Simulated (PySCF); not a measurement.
# C₆H₁₀BP: runs on many settings, part 2 of 2

PySCF 2.14.0. Atoms count from 0.

## 6. NMR shieldings: BLYP/pcSseg-1 in dimethylsulfoxide

Job settings and geometry (Å):

```
{"job": {"kind": "nmr", "xc": "BLYP", "basis": "pcSseg-1", "solvent": "dimethylsulfoxide", "pop": false, "grid": 4}, "charge": 0, "multiplicity": 1}
C     -2.519613     1.556732    -0.946687
C     -2.004450     0.975793    -0.035150
C     -1.358129     0.248143     1.041263
B     -0.238988    -0.670566     0.374530
P     -0.729107    -2.417981    -0.141995
C      1.228349    -0.181038     0.227337
C      2.240936    -1.052392     0.204130
C      1.510045     1.296743     0.169208
H     -2.993728     2.083580    -1.719557
H     -0.962590     0.974756     1.755136
H     -2.125191    -0.341284     1.553829
H     -0.121553    -2.482801    -1.381022
H     -1.990666    -2.143651    -0.634763
H      2.065411    -2.116804     0.255190
H      3.274580    -0.743666     0.160794
H      0.873498     1.772867    -0.574743
H      1.290493     1.757183     1.131946
H      2.551944     1.490703    -0.075742
```

With the program's defaults for keys left out, this is: GIAO BLYP/pcSseg-1 NMR shielding, non-relativistic, IEF-PCM dimethylsulfoxide.

What it wrote:

```text
coarse grid: 15432 points
cycle   1  E = -600.3974890438  dE =  6.602e-01  |g| = 6.784e-01  |ddm| = 4.053e+00
cycle   2  E = -600.2882186034  dE =  1.093e-01  |g| = 9.087e-01  |ddm| = 1.713e+00
cycle   3  E = -600.5236049050  dE = -2.354e-01  |g| = 1.168e-01  |ddm| = 1.126e+00
cycle   4  E = -600.5263437694  dE = -2.739e-03  |g| = 6.497e-02  |ddm| = 1.691e-01
cycle   5  E = -600.5272594382  dE = -9.157e-04  |g| = 2.602e-02  |ddm| = 6.429e-02
cycle   6  E = -600.5274400862  dE = -1.806e-04  |g| = 7.622e-03  |ddm| = 2.781e-02
cycle   7  E = -600.5274490557  dE = -8.969e-06  |g| = 4.710e-03  |ddm| = 8.050e-03
cycle   8  E = -600.5274545680  dE = -5.512e-06  |g| = 7.324e-04  |ddm| = 3.859e-03
final grid: 385912 points
cycle   9  E = -600.6005193819  dE = -5.447e-05  |g| = 9.875e-03  |ddm| = 5.457e-02
cycle  10  E = -600.6004912678  dE =  2.811e-05  |g| = 1.421e-02  |ddm| = 2.109e-02
cycle  11  E = -600.6005438934  dE = -5.263e-05  |g| = 1.709e-03  |ddm| = 1.346e-02
cycle  12  E = -600.6005445512  dE = -6.578e-07  |g| = 6.803e-04  |ddm| = 1.897e-03
cycle  13  E = -600.6005446662  dE = -1.149e-07  |g| = 2.021e-04  |ddm| = 6.583e-04
cycle  14  E = -600.6005446753  dE = -9.116e-09  |g| = 7.720e-05  |ddm| = 1.991e-04
cycle  15  E = -600.6005446767  dE = -1.456e-09  |g| = 2.183e-05  |ddm| = 7.503e-05
cycle  16  E = -600.6005446768  dE = -1.148e-10  |g| = 6.557e-06  |ddm| = 2.126e-05
converged SCF energy = -600.6005446768

GIAO shielding tensors (ppm)
atom      isotropic    diamagn.    paramagn.     s11        s22        s33       span
  0 C      108.393     256.949    -148.556     34.084     36.513    254.580    220.496
  1 C       93.329     264.069    -170.740     -9.882      1.784    288.085    297.967
  2 C      161.751     253.909     -92.157    141.143    161.613    182.498     41.355
  3 B       12.388     193.437    -181.049    -67.421     -4.134    108.719    176.141
  4 P      491.042     969.835    -478.793    432.762    465.030    575.334    142.572
  5 C       12.848     258.700    -245.852   -100.564    -23.229    162.336    262.899
  6 C       38.643     253.155    -214.512    -60.006     43.633    132.302    192.308
  7 C      153.559     247.952     -94.393    137.551    145.955    177.171     39.621
  8 H       30.361      35.725      -5.364     25.060     25.222     40.801     15.741
  9 H       28.995      30.066      -1.071     26.284     26.748     33.951      7.667
 10 H       28.909      27.594       1.315     25.818     27.111     33.799      7.981
 11 H       29.200      32.439      -3.239     24.657     27.372     35.572     10.915
 12 H       29.255      31.604      -2.349     24.618     28.322     34.827     10.209
 13 H       25.767      32.321      -6.554     22.381     24.879     30.041      7.660
 14 H       25.595      30.844      -5.249     22.916     25.254     28.614      5.698
 15 H       29.459      32.542      -3.083     25.164     30.107     33.107      7.943
 16 H       29.330      30.456      -1.126     25.549     28.799     33.642      8.092
 17 H       29.925      30.367      -0.442     26.413     28.937     34.426      8.013
```

It took 2.5 min on 1 thread, shared host.

In short: δ C5 166.1, C6 140.3, C1 85.6, C0 70.6, H14 6.19, H13 6.02 ppm.

## 7. Side by side: NMR shifts

Shifts (ppm) of some atoms, chosen among heavy atoms and hydrogens apart, means over like atoms, with basis size and wall time:

| run | C5 | C6 | C1 | C0 | C2 | H9 | H8 | functions | time |
| --- | --- | --- | --- | --- | --- | --- | --- | --- | --- |
| PBE0/pcSseg-1 | 162.4 | 142.6 | 84.1 | 76.2 | 15.7 | 2.62 | 1.31 | 193 | 99 s |
| BLYP/pcSseg-1 in dimethylsulfoxide | 166.1 | 140.3 | 85.6 | 70.6 | 17.2 | 2.83 | 1.42 | 193 | 2.5 min |

## 8. What came out

What follows sums up all 2 parts.

```
                                                              quantity                                            value
                                13C shifts against TMS (PBE0/pcSseg-1)         162.4, 142.6, 84.1, 76.2, 24.0, 15.7 ppm
1H shifts against TMS (PBE0/pcSseg-1, means over atoms taken as alike)           6.24, 6.09, 2.62, 2.58, 2.16, 1.31 ppm
                           11B shifts against BF3·OEt2 (PBE0/pcSseg-1)                                         79.6 ppm
                              31P shifts against H3PO4 (PBE0/pcSseg-1)                                       -203.4 ppm
                                       lowest singlet (PBE0/def2-SVPD)                      4.29 eV (289 nm), f = 0.090
                                                        lowest triplet                                          3.17 eV
                      largest coupling of the table (mPW1PW91/IGLO-II)                          1J(C,H) C0–H8, 240.6 Hz
                                              range of the shift of C0                                 70.6 to 76.2 ppm
                                         property runs in this session  5, of which 1 failed and 0 gave unsound results
```

**Reading.** Single values in the summary come from the first run of each kind that ended normally (PBE0/pcSseg-1; PBE0/def2-SVPD; mPW1PW91/IGLO-II), which need not be the best level. C5 (fully substituted alkene carbon) lies farthest downfield among carbon, at 162.4 ppm; the olefinic region. At PBE0/pcSseg-1: The largest span, 288 ppm, is at C1, where the paramagnetic term is -163 ppm. The first singlet state (HOMO→LUMO 0.93) lies at 4.29 eV and is bright. The lowest triplet lies 1.12 eV below the lowest singlet (triplets in Tamm-Dancoff, singlets in full TDDFT). Of the pairs tabulated at mPW1PW91/IGLO-II, C0–H8 couples most strongly (240.6 Hz; Fermi contact 241.5 Hz). Couplings across rotatable bonds belong to this one conformer; where others are populated, the observed values are averages. Among the atoms with a shift in every run: In ppm, C0 moves most: its shift spreads over 5.7 ppm, from 70.6 (BLYP/pcSseg-1 in dimethylsulfoxide) to 76.2 (PBE0/pcSseg-1).
